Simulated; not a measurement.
**Cs2PdC2: one candidate structure**

Where does Cs2PdC2 go from the start given, SrFe2As2 type (Fmmm, No. 69)?

Computed with an electronic-structure code (DFT PBE, scalar-relativistic, plane waves, PAW, unless a step's input says otherwise).

1 further run of the same task is left out (it didn't finish).

### 1 The starting structure

It takes space group Fmmm (No. 69, orthorhombic). The conventional cell has a = 6.335 Å, b = 6.405 Å, c = 14.119 Å, α = 90.00°, β = 90.00°, γ = 90.00°. Around Cs (site symmetry 222) lie 4 C at 2.75 Å. Pd (site symmetry mmm) has 8 C at 3.72 to 3.75 Å and 8 Cs at 4.19 Å in its first shell of neighbours. Around C (site symmetry mm2) lie 4 Cs at 2.75 Å and 4 Pd at 3.72 to 3.75 Å.

As a file:

```cif
data_structure
_symmetry_space_group_name_H-M 'Fmmm'
_symmetry_Int_Tables_number 69
_cell_length_a 6.3351
_cell_length_b 6.4049
_cell_length_c 14.1187
_cell_angle_alpha 90.000
_cell_angle_beta 90.000
_cell_angle_gamma 90.000
_cell_volume 572.88
loop_
_atom_site_label
_atom_site_type_symbol
_atom_site_symmetry_multiplicity
_atom_site_Wyckoff_symbol
_atom_site_fract_x
_atom_site_fract_y
_atom_site_fract_z
_atom_site_occupancy
Cs1 Cs 8 f 0.75000 0.25000 0.25000 1
Pd1 Pd 4 a 0.00000 0.00000 0.00000 1
C1 C 8 i 0.00000 0.00000 0.36120 1
```

(A quick probe on a coarse mesh, which set the mesh and smearing, is not shown.)

### 3 Rough relaxation on the coarse mesh

Contents of input.yaml:

```yaml
crystal:
  lattice:
    - [0.0, 3.2024722671, 7.0593550423]
    - [3.1675673115, 0.0, 7.0593550423]
    - [3.1675673115, 3.2024722671, 0.0]
  atoms:
    - { symbol: Cs, position: [0.75, 0.75, 0.75] }
    - { symbol: Cs, position: [0.25, 0.25, 0.25] }
    - { symbol: Pd, position: [0.0, 0.0, 0.0] }
    - { symbol: C, position: [0.3612, 0.3612, 0.6388] }
    - { symbol: C, position: [0.6388, 0.6388, 0.3612] }
basis:
  ecutwfc: 420
kpoints:
  mp_grid: { grid: [4, 4, 4] }
hamiltonian:
  xc: pbe
scf:
  occupations: { method: gaussian, width: 0.1 }
  lower_state_search: "off"
output:
  forces: true
  stress: true
  eigenvalues: true
relax:
  adjacent_minimum: "off"
  f_tol: 0.04
  max_steps: 70
  cell: { stress_tol: 0.4 }
```

Command:

```sh
$ dft run input.yaml --threads 1 --pin off --max-ram 2560MiB --backend cpu --events-out ev --progress --plain --runs-dir out
```

The session goes on with these runs: the relaxation.

**Question.** What will these runs give?

As calculated:

Formation energies count from the elements, computed with the same settings in runs not shown here.

```
                          quantity                                                                      value
               cell (conventional)  a = 6.493 Å, b = 6.493 Å, c = 6.152 Å, α = 90.00°, β = 90.00°, γ = 90.00°
                       space group                                                           I4/mmm (No. 139)
                            volume                                                              25.93 Å³/atom
                   gap on the mesh                                                                    2.38 eV
formation energy from the elements                                                             +0.504 eV/atom
```

What this shows: The structure ended in another space group than at the start: Fmmm to I4/mmm. The formation energy of +0.50 eV/atom is positive, so the elements lie lower than this structure; another structure of the compound can lie lower.

These are semilocal Kohn-Sham gaps, which aren't the measured quantity. Such gaps usually fall short of the measured ones.
